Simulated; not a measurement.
# Al7BN8 (wurtzite Al7BN8): relaxing cell and atoms and relaxing the atoms, part 2 of 2

The task, for Al7BN8 (wurtzite Al7BN8): 6 runs in a chain (relaxing cell and atoms and relaxing the atoms).

DFT r2SCAN, scalar-relativistic, plane waves, PAW.

### Step 4. Relaxing the atoms

It takes the final geometry of step 3: the cell is strained.

input.yaml

```yaml
crystal:
  lattice:
    - [6.0981728712, 0.0, 0.0]
    - [-3.0490864356, 5.2811726231, 0.0]
    - [0.0, 0.0, 4.8908611906]
  atoms:
    - { symbol: Al, position: [0.3286333202, 0.1713666798, 0.4971016882] }
    - { symbol: Al, position: [0.1649184055, 0.8324592028, 0.0009661797] }
    - { symbol: Al, position: [0.3286333202, 0.6572666405, 0.4971016882] }
    - { symbol: Al, position: [0.6675407972, 0.3350815945, 0.0009661797] }
    - { symbol: Al, position: [0.8427333595, 0.1713666798, 0.4971016882] }
    - { symbol: Al, position: [0.6675407972, 0.8324592028, 0.0009661797] }
    - { symbol: Al, position: [0.8333333333, 0.6666666667, 0.5023098916] }
    - { symbol: B, position: [0.1666666667, 0.3333333333, 0.0078154256] }
    - { symbol: "N", position: [0.1666666667, 0.3333333333, 0.3361458952] }
    - { symbol: "N", position: [0.3172152421, 0.1827847579, 0.8896538592] }
    - { symbol: "N", position: [0.1686175542, 0.8343087771, 0.3872548914] }
    - { symbol: "N", position: [0.3172152421, 0.6344304841, 0.8896538592] }
    - { symbol: "N", position: [0.6656912229, 0.3313824458, 0.3872548914] }
    - { symbol: "N", position: [0.8655695159, 0.1827847579, 0.8896538592] }
    - { symbol: "N", position: [0.6656912229, 0.8343087771, 0.3872548914] }
    - { symbol: "N", position: [0.8333333333, 0.6666666667, 0.8847989322] }
scf:
  occupations: { method: fixed }
output:
  forces: true
  stress: true
  eigenvalues: true
  polarization: { axes: [b3], string_points: 12 }
hamiltonian:
  xc: r2scan
kpoints:
  mp_grid: { grid: [4, 4, 5] }
relax:
  f_tol: 0.004
```

On the command line:

```sh
> dft run input.yaml --threads 8 --pin off --max-ram 20480MiB --backend cpu --events-out ev --progress --plain --runs-dir out
```

Output, shortened:

```text
Warning: output.stress: scf.convergence.dr2_threshold = 1.6e-8 eV (the default of a walk held to its f_tol) is looser than the 1.6e-9 eV advised for a printed stress (1e-10 eV for each atom of the cell: 16). What an SCF threshold leaves in a stress goes as its square root, and in the free [...]
Warning: RAYON_NUM_THREADS=8 ignored (pool sized by the plan → 8); use --threads N
[...]
Pseudopotentials: kind: paw
Pseudopotential: Al, paw, valence charge 3, recommended cutoff 500 eV (meta_gga), Al.paw
Pseudopotential: B, paw, valence charge 3, recommended cutoff 500 eV (meta_gga), B.paw
Pseudopotential: N, paw, valence charge 5, recommended cutoff 500 eV (meta_gga), N.paw
Functional definition: r2SCAN
[...]
Crystal: 16 atoms, lattice volume = 157.513 Å³
Basis set: ecut = 500 eV, 3977 PW (Γ), exchange–correlation on 180×180×144 points (64 copies of the dense FFT grid, shifted against one another)
Bands: 48, of which v1, the nominal top of the filled ones, is band 32 counted from 1 (31 counted from 0)
Symmetry: 6 space group operations
[...]
    - { symbol: N, position: [0.16851127795116957, 0.8342556389755847, 0.3867678455636143] }
    - { symbol: N, position: [0.31726062719985065, 0.6345212543997014, 0.8892957782929528] }
    - { symbol: N, position: [0.6657443610244154, 0.33148872204883045, 0.3867678455636143] }
    - { symbol: N, position: [0.8654787456002986, 0.18273937280014935, 0.8892957782929528] }
    - { symbol: N, position: [0.6657443610244154, 0.8342556389755847, 0.3867678455636143] }
    - { symbol: N, position: [0.8333333333333335, 0.6666666666666667, 0.8842937336863318] }
--- Formal polarisation (Berry phase): one branch of a lattice of values; only differences between neighbouring runs are physical ---
  axis  mesh            electronic          ionic      p = total  spread (rad)  least overlap  resolved gap  δp at fixed H ≤   (phases in cycles; p mod 1; gap in eV; gap and δp judge the states as solved, not the mesh's step, its correction or the SCF's stop)
  b3    4×4×12         -0.41705982    31.26445202    30.84739220      0.063229         0.9858        4.5789           2.5e-6
  quantum along a1:   0.03871545 e/Å² =    62.028988 µC/cm²
  quantum along a2:   0.03871545 e/Å² =    62.028988 µC/cm²
  quantum along a3:   0.03105059 e/Å² =    49.748535 µC/cm²
```

It took 43 s on 8 threads of Intel Xeon at 2.50GHz (Skylake/Cascade Lake), shared host; peak memory 1.2 GiB.

Relaxation path:

| step | E - E(step 1) (eV/cell) | largest force component (eV/Å) |
| --- | --- | --- |
| 1 | 0.0000 | 0.0811 |
| 2 | -0.0006 | 0.0592 |
| 3 | -0.0011 | 0.0250 |
| 4 | -0.0011 | 0.0030 |
| 5 | -0.0011 | 0.0030 |

Step 1 is the start.

### Step 5. Relaxing the atoms

It takes the final geometry of step 3: the cell is strained.

input.yaml: that of step 4 with these lines changed.

```diff
@@ -4,3 +4,3 @@
     - [-3.0490864356, 5.2811726231, 0.0]
-    - [0.0, 0.0, 4.8908611906]
+    - [0.0, 0.0, 4.8421959052]
   atoms:
```

On the command line:

```sh
> dft run input.yaml --threads 8 --pin off --max-ram 20480MiB --backend cpu --events-out ev --progress --plain --runs-dir out
```

Output, shortened:

```text
Warning: output.stress: scf.convergence.dr2_threshold = 1.6e-8 eV (the default of a walk held to its f_tol) is looser than the 1.6e-9 eV advised for a printed stress (1e-10 eV for each atom of the cell: 16). What an SCF threshold leaves in a stress goes as its square root, and in the free [...]
Warning: RAYON_NUM_THREADS=8 ignored (pool sized by the plan → 8); use --threads N
[...]
Pseudopotentials: kind: paw
Pseudopotential: Al, paw, valence charge 3, recommended cutoff 500 eV (meta_gga), Al.paw
Pseudopotential: B, paw, valence charge 3, recommended cutoff 500 eV (meta_gga), B.paw
Pseudopotential: N, paw, valence charge 5, recommended cutoff 500 eV (meta_gga), N.paw
Functional definition: r2SCAN
[...]
Crystal: 16 atoms, lattice volume = 155.945 Å³
Basis set: ecut = 500 eV, 3953 PW (Γ), exchange–correlation on 180×180×144 points (64 copies of the dense FFT grid, shifted against one another)
Bands: 48, of which v1, the nominal top of the filled ones, is band 32 counted from 1 (31 counted from 0)
Symmetry: 6 space group operations
[...]
    - { symbol: N, position: [0.16872285224259162, 0.8343614261212959, 0.3877540682420838] }
    - { symbol: N, position: [0.3171473731776724, 0.6342947463553449, 0.8900583104367363] }
    - { symbol: N, position: [0.6656385738787044, 0.3312771477574086, 0.3877540682420838] }
    - { symbol: N, position: [0.8657052536446551, 0.1828526268223276, 0.8900583104367363] }
    - { symbol: N, position: [0.6656385738787045, 0.8343614261212959, 0.3877540682420838] }
    - { symbol: N, position: [0.8333333333333335, 0.6666666666666667, 0.8853264660427825] }
--- Formal polarisation (Berry phase): one branch of a lattice of values; only differences between neighbouring runs are physical ---
  axis  mesh            electronic          ionic      p = total  spread (rad)  least overlap  resolved gap  δp at fixed H ≤   (phases in cycles; p mod 1; gap in eV; gap and δp judge the states as solved, not the mesh's step, its correction or the SCF's stop)
  b3    4×4×12         -0.46211318    31.27881517    30.81670198      0.070697         0.9860        4.5434           3.2e-6
  quantum along a1:   0.03910455 e/Å² =    62.652395 µC/cm²
  quantum along a2:   0.03910455 e/Å² =    62.652395 µC/cm²
  quantum along a3:   0.03105059 e/Å² =    49.748535 µC/cm²
```

Wall time 47 s (8 threads of Intel Xeon at 2.50GHz (Skylake/Cascade Lake), shared host); peak memory 1.2 GiB.

Relaxation path:

```
step  energy from step 1 (eV/cell)  largest force component (eV/Å)
   1                        0.0000                          0.0896
   2                       -0.0007                          0.0644
   3                       -0.0013                          0.0253
   4                       -0.0013                          0.0118
   5                       -0.0013                          0.0092
   6                       -0.0013                          0.0003
```

Step 1 is the start.

### Step 6. Relaxing the atoms

It takes the final geometry of step 3: the cell is strained.

input.yaml: that of step 5 with these lines changed.

```diff
@@ -2,5 +2,5 @@
   lattice:
-    - [6.0981728712, 0.0, 0.0]
-    - [-3.0490864356, 5.2811726231, 0.0]
-    - [0.0, 0.0, 4.8421959052]
+    - [6.1286637355, 0.0, 0.0]
+    - [-3.0643318678, 5.3075784862, 0.0]
+    - [0.0, 0.0, 4.8665285479]
   atoms:
```

On the command line:

```sh
> dft run input.yaml --threads 8 --pin off --max-ram 20480MiB --backend cpu --events-out ev --progress --plain --runs-dir out
```

Output, shortened:

```text
Warning: output.stress: scf.convergence.dr2_threshold = 1.6e-8 eV (the default of a walk held to its f_tol) is looser than the 1.6e-9 eV advised for a printed stress (1e-10 eV for each atom of the cell: 16). What an SCF threshold leaves in a stress goes as its square root, and in the free [...]
Warning: RAYON_NUM_THREADS=8 ignored (pool sized by the plan → 8); use --threads N
[...]
Pseudopotentials: kind: paw
Pseudopotential: Al, paw, valence charge 3, recommended cutoff 500 eV (meta_gga), Al.paw
Pseudopotential: B, paw, valence charge 3, recommended cutoff 500 eV (meta_gga), B.paw
Pseudopotential: N, paw, valence charge 5, recommended cutoff 500 eV (meta_gga), N.paw
Functional definition: r2SCAN
[...]
Crystal: 16 atoms, lattice volume = 158.300 Å³
Basis set: ecut = 500 eV, 3989 PW (Γ), exchange–correlation on 180×180×144 points (64 copies of the dense FFT grid, shifted against one another)
Bands: 48, of which v1, the nominal top of the filled ones, is band 32 counted from 1 (31 counted from 0)
Symmetry: 6 space group operations
[...]
    - { symbol: N, position: [0.1685741929682359, 0.8342870964841179, 0.3876593352348616] }
    - { symbol: N, position: [0.3172447782358578, 0.6344895564717157, 0.8899072275345098] }
    - { symbol: N, position: [0.665712903515882, 0.33142580703176416, 0.3876593352348616] }
    - { symbol: N, position: [0.8655104435282842, 0.1827552217641421, 0.8899072275345098] }
    - { symbol: N, position: [0.6657129035158819, 0.8342870964841178, 0.3876593352348616] }
    - { symbol: N, position: [0.8333333333333333, 0.6666666666666666, 0.8852624521268779] }
--- Formal polarisation (Berry phase): one branch of a lattice of values; only differences between neighbouring runs are physical ---
  axis  mesh            electronic          ionic      p = total  spread (rad)  least overlap  resolved gap  δp at fixed H ≤   (phases in cycles; p mod 1; gap in eV; gap and δp judge the states as solved, not the mesh's step, its correction or the SCF's stop)
  b3    4×4×12         -0.45417074    31.27703279    30.82286205      0.067086         0.9857        4.4730           2.6e-6
  quantum along a1:   0.03871545 e/Å² =    62.028988 µC/cm²
  quantum along a2:   0.03871545 e/Å² =    62.028988 µC/cm²
  quantum along a3:   0.03074240 e/Å² =    49.254756 µC/cm²
```

Wall time 38 s (8 threads of Intel Xeon at 2.50GHz (Skylake/Cascade Lake), shared host); peak memory 1.2 GiB.

Relaxation path:

| step | E - E(step 1) (eV/cell) | largest force component (eV/Å) |
| --- | --- | --- |
| 1 | 0.0000 | 0.0774 |
| 2 | -0.0005 | 0.0581 |
| 3 | -0.0009 | 0.0077 |
| 4 | -0.0009 | 0.0058 |
| 5 | -0.0009 | 0.0016 |

Step 1 is the start.

### Step 7. Relaxing the atoms

It takes the final geometry of step 3: the cell is strained.

input.yaml: that of step 6 with these lines changed.

```diff
@@ -2,4 +2,4 @@
   lattice:
-    - [6.1286637355, 0.0, 0.0]
-    - [-3.0643318678, 5.3075784862, 0.0]
+    - [6.0676820068, 0.0, 0.0]
+    - [-3.0338410034, 5.25476676, 0.0]
     - [0.0, 0.0, 4.8665285479]
```

On the command line:

```sh
> dft run input.yaml --threads 8 --pin off --max-ram 20480MiB --backend cpu --events-out ev --progress --plain --runs-dir out
```

Output, shortened:

```text
Warning: output.stress: scf.convergence.dr2_threshold = 1.6e-8 eV (the default of a walk held to its f_tol) is looser than the 1.6e-9 eV advised for a printed stress (1e-10 eV for each atom of the cell: 16). What an SCF threshold leaves in a stress goes as its square root, and in the free [...]
Warning: RAYON_NUM_THREADS=8 ignored (pool sized by the plan → 8); use --threads N
[...]
Pseudopotentials: kind: paw
Pseudopotential: Al, paw, valence charge 3, recommended cutoff 500 eV (meta_gga), Al.paw
Pseudopotential: B, paw, valence charge 3, recommended cutoff 500 eV (meta_gga), B.paw
Pseudopotential: N, paw, valence charge 5, recommended cutoff 500 eV (meta_gga), N.paw
Functional definition: r2SCAN
[...]
Crystal: 16 atoms, lattice volume = 155.166 Å³
Basis set: ecut = 500 eV, 3905 PW (Γ), exchange–correlation on 180×180×144 points (64 copies of the dense FFT grid, shifted against one another)
Bands: 48, of which v1, the nominal top of the filled ones, is band 32 counted from 1 (31 counted from 0)
Symmetry: 6 space group operations
[...]
    - { symbol: N, position: [0.1686496168174821, 0.834324808408741, 0.3868287078344238] }
    - { symbol: N, position: [0.31717651116156703, 0.6343530223231342, 0.8893920307386401] }
    - { symbol: N, position: [0.6656751915912591, 0.3313503831825181, 0.3868287078344238] }
    - { symbol: N, position: [0.8656469776768656, 0.1828234888384329, 0.8893920307386401] }
    - { symbol: N, position: [0.6656751915912591, 0.834324808408741, 0.3868287078344238] }
    - { symbol: N, position: [0.8333333333333335, 0.6666666666666666, 0.8843281951427728] }
--- Formal polarisation (Berry phase): one branch of a lattice of values; only differences between neighbouring runs are physical ---
  axis  mesh            electronic          ionic      p = total  spread (rad)  least overlap  resolved gap  δp at fixed H ≤   (phases in cycles; p mod 1; gap in eV; gap and δp judge the states as solved, not the mesh's step, its correction or the SCF's stop)
  b3    4×4×12         -0.42218748    31.26553620    30.84334872      0.066903         0.9861        4.6542           3.3e-6
  quantum along a1:   0.03910455 e/Å² =    62.652395 µC/cm²
  quantum along a2:   0.03910455 e/Å² =    62.652395 µC/cm²
  quantum along a3:   0.03136344 e/Å² =    50.249777 µC/cm²
```

It took 39 s on 8 threads of Intel Xeon at 2.50GHz (Skylake/Cascade Lake), shared host; peak memory 1.2 GiB.

Step by step:

| step | E - E(step 1) (eV/cell) | largest force component (eV/Å) |
| --- | --- | --- |
| 1 | 0.0000 | 0.0806 |
| 2 | -0.0005 | 0.0607 |
| 3 | -0.0010 | 0.0100 |
| 4 | -0.0010 | 0.0066 |
| 5 | -0.0010 | 0.0015 |

Step 1 is the start.

### Step 8. The runs side by side

What follows sums up all 2 parts.

| step | volume (Å³/atom) | pressure (GPa) | energy above the lowest (meV/atom) | gap on the mesh (eV) | time |
| --- | --- | --- | --- | --- | --- |
| 2 | 9.80 | 0.0 | 0.0 | 4.50 | 68 s |
| 3 | 9.80 | 0.0 | 0.0 | 4.50 | 30 s |
| 4 | 9.84 | -1.0 | 0.3 | 4.53 | 43 s |
| 5 | 9.75 | 1.1 | 0.3 | 4.47 | 47 s |
| 6 | 9.89 | -2.2 | 0.9 | 4.45 | 38 s |
| 7 | 9.70 | 2.3 | 0.9 | 4.55 | 39 s |

| quantity | value |
| --- | --- |
| relaxed cell, step 2 | a = 6.098 Å, b = 6.098 Å, c = 4.867 Å, α = 90.00°, β = 90.00°, γ = 120.00° |

**Reading.** The values hold for the settings typed; their convergence was not tested in this session.

The gaps are Kohn-Sham values of a semilocal functional, not quasiparticle or optical gaps. Such gaps usually fall short of the measured ones.
